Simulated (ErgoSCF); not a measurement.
# CH3K (SMILES [CH3][K]) at 4 levels

Aim: a comparison of 4 runs (HF/STO-3G, HF/def2-SVP, PBE/6-31G*, PBE0/def2-SVP) of CH3K. 

Program for the calculation: ErgoSCF 3.8.

## Step 1: The structure to begin with

CH3K: 5 atoms, total charge 0, spin state singlet. As SMILES, `[CH3][K]`. The coordinates come from a PBE0-D4/def2-TZVP relaxation.

Bond lengths: C1–K2 2.676 Å, C1–H3 1.098 Å, C1–H4 1.098 Å, C1–H5 1.098 Å. Angles: K2–C1–H3 111.7°, K2–C1–H4 111.7°, K2–C1–H5 111.7°, H3–C1–H4 107.2°, H3–C1–H5 107.2°, H4–C1–H5 107.2°.

## Step 2: The energy at HF/STO-3G (run 1)

Input file ergo.in:

```
# CH3K
set_nthreads(1)
scf.output_mulliken_pop = 1
charge = 0
scf.max_number_of_iterations = 120
basis = "STO-3G"
scf.use_diagonalization = 1
tmpdir = "."
molecule_inline Angstrom
C  -0.241700 0.077100 -0.123300
K  2.067700 -0.765900 0.932700
H  -1.091400 -0.130700 0.540300
H  -0.452400 -0.413600 -1.082700
H  -0.232300 1.159400 -0.308300
EOF
run "HF"
```

The basis set STO-3G is read from a file made from the Basis Set Exchange's data (not shown).

The run is started by

```console
ergo ergo.in
```

Standard output:

```text
[...]
INSC SCF_general constructor, number of basis functions: 21
[...]
INSC Energy   1 =       -516.26342125438
[...]
INDE E_LUMO =          0.17852804618
[...]
INSC Energy  15 =       -632.16551592630  ( diff     -0.000000000005230 )
[...]
RESC CONVERGED after  15 iterations.
RESC FINAL ENERGY:       -632.16551592630
[...]
INSC SCF: dipole_moment_x [atomic units] =       2.24465481
INSC SCF: dipole_moment_y [atomic units] =      -0.81935438
INSC SCF: dipole_moment_z [atomic units] =       1.02636572
[...]
```

Wall time 1.3 s (1 thread of Intel Xeon Platinum 8488C (Sapphire Rapids), shared host); peak memory 0.27 GiB.

## Step 3: The energy at HF/def2-SVP (run 2)

Input file input.ego:

```
set_nthreads("env")
molecule_inline
C  -0.45674680 0.14569788 -0.23300323
K  3.90738671 -1.44734124 1.76254756
H  -2.06244709 -0.24698720 1.02101903
H  -0.85491210 -0.78159073 -2.04600648
H  -0.43898338 2.19094847 -0.58260256
EOF
scf.output_mulliken_pop = 1
tmpdir = "."
scf.max_number_of_iterations = 120
scf.use_diagonalization = 1
basis = "def2-SVP"
run "HF"
```

The basis set def2-SVP is read from a file made from the Basis Set Exchange's data (not shown).

The run is started by

```console
ergo input.ego
```

Standard output:

```text
[...]
INSC SCF_general constructor, number of basis functions: 53
[...]
INSC Energy   1 =       -246.56728484918
[...]
INDE E_LUMO =          0.00108091035
[...]
INSC Energy  17 =       -638.60399354864  ( diff     -0.000000000005457 )
[...]
RESC CONVERGED after  17 iterations.
RESC FINAL ENERGY:       -638.60399354864
[...]
INSC SCF: dipole_moment_x [atomic units] =       2.90213418
INSC SCF: dipole_moment_y [atomic units] =      -1.05934712
INSC SCF: dipole_moment_z [atomic units] =       1.32698838
[...]
```

Wall time 8.1 s (1 thread of Intel Xeon Platinum 8488C (Sapphire Rapids), shared host); peak memory 0.27 GiB.

## Step 4: A single-point energy at PBE/6-31G(d) (spherical functions) (run 3)

Input file ergo.in:

```
set_nthreads(1)
molecule_inline Angstrom
C     -0.241700     0.077100    -0.123300
K      2.067700    -0.765900     0.932700
H     -1.091400    -0.130700     0.540300
H     -0.452400    -0.413600    -1.082700
H     -0.232300     1.159400    -0.308300
EOF
XC.sparse_mode = 0
XC.angint = 41
scf.output_mulliken_pop = 1
scf.use_diagonalization = 1
scf.max_number_of_iterations = 120
XC.radint = 1e-11
tmpdir = "."
basis = "6-31G*"
run "PBE"
```

The basis set 6-31G* is read from a file made from the Basis Set Exchange's data (not shown).

The run is started by

```console
ergo ergo.in
```

Standard output:

```text
[...]
INDF Weighted mixed functional:
[...]
INSC Energy   1 =       -277.70082059998
[...]
INDE E_LUMO =         -0.05713049240
[...]
INSC Energy  39 =       -639.46963358757  ( diff      0.000000000000341 )
[...]
RESC CONVERGED after  39 iterations.
RESC FINAL ENERGY:       -639.46963358757
[...]
INSC SCF: dipole_moment_x [atomic units] =       1.81637866
INSC SCF: dipole_moment_y [atomic units] =      -0.66300001
INSC SCF: dipole_moment_z [atomic units] =       0.83049744
[...]
```

Wall time 23 s (1 thread of Intel Xeon Platinum 8488C (Sapphire Rapids), shared host); peak memory 0.27 GiB.

## Step 5: A single-point energy at PBE0/def2-SVP (run 4)

Input file ergo.in:

```
# PBE0 on CH3K
set_nthreads("env")
scf.output_mulliken_pop = 1
XC.sparse_mode = 0
XC.angint = 41
tmpdir = "."
XC.radint = 1e-11
scf.max_number_of_iterations = 120
scf.use_diagonalization = 1
basis = "def2-SVP"
molecule_inline
C   -0.45674680   0.14569788  -0.23300323
K    3.90738671  -1.44734124   1.76254756
H   -2.06244709  -0.24698720   1.02101903
H   -0.85491210  -0.78159073  -2.04600648
H   -0.43898338   2.19094847  -0.58260256
EOF
run "PBE0"
```

The basis set def2-SVP is read from a file made from the Basis Set Exchange's data (not shown).

The run is started by

```console
ergo < ergo.in
```

Standard output:

```text
[...]
INDF Weighted mixed functional:
[...]
INSC Energy   1 =       -252.50850272901
[...]
INDE E_LUMO =         -0.04066198306
[...]
INSC Energy  23 =       -639.45501110234  ( diff     -0.000000000000682 )
[...]
RESC CONVERGED after  23 iterations.
RESC FINAL ENERGY:       -639.45501110234
[...]
INSC SCF: dipole_moment_x [atomic units] =       2.38544799
INSC SCF: dipole_moment_y [atomic units] =      -0.87072748
INSC SCF: dipole_moment_z [atomic units] =       1.09071237
[...]
```

Wall time 15 s (1 thread of Intel Xeon Platinum 8488C (Sapphire Rapids), shared host); peak memory 0.27 GiB.

## Step 6: Overview of the runs

| run | level | integration grid | radint | energy (Eh) | dipole moment (D) | wall time |
| --- | --- | --- | --- | --- | --- | --- |
| 1 | HF/STO-3G | – | – | -632.165516 | 6.61 | 1.3 s |
| 2 | HF/def2-SVP | – | – | -638.603994 | 8.55 | 8.1 s |
| 3 | PBE/6-31G* (spherical functions) | Turbo | 1e-11 | -639.469634 | 5.35 | 23 s |
| 4 | PBE0/def2-SVP | Turbo | 1e-11 | -639.455011 | 7.02 | 15 s |

## Step 7: What came out

```
            quantity          value
 run 4: total energy  -639.45501 Eh
run 4: dipole moment         7.02 D
```

The dipole moment (its size) runs from 5.35 D (PBE/6-31G*) to 8.55 D (HF/def2-SVP). The two ends differ in method and basis. Totals of different functionals can't be ranked against each other. In run 1 the basis is minimal, so the values are rough. All runs together took 47 s, the longest 23 s.
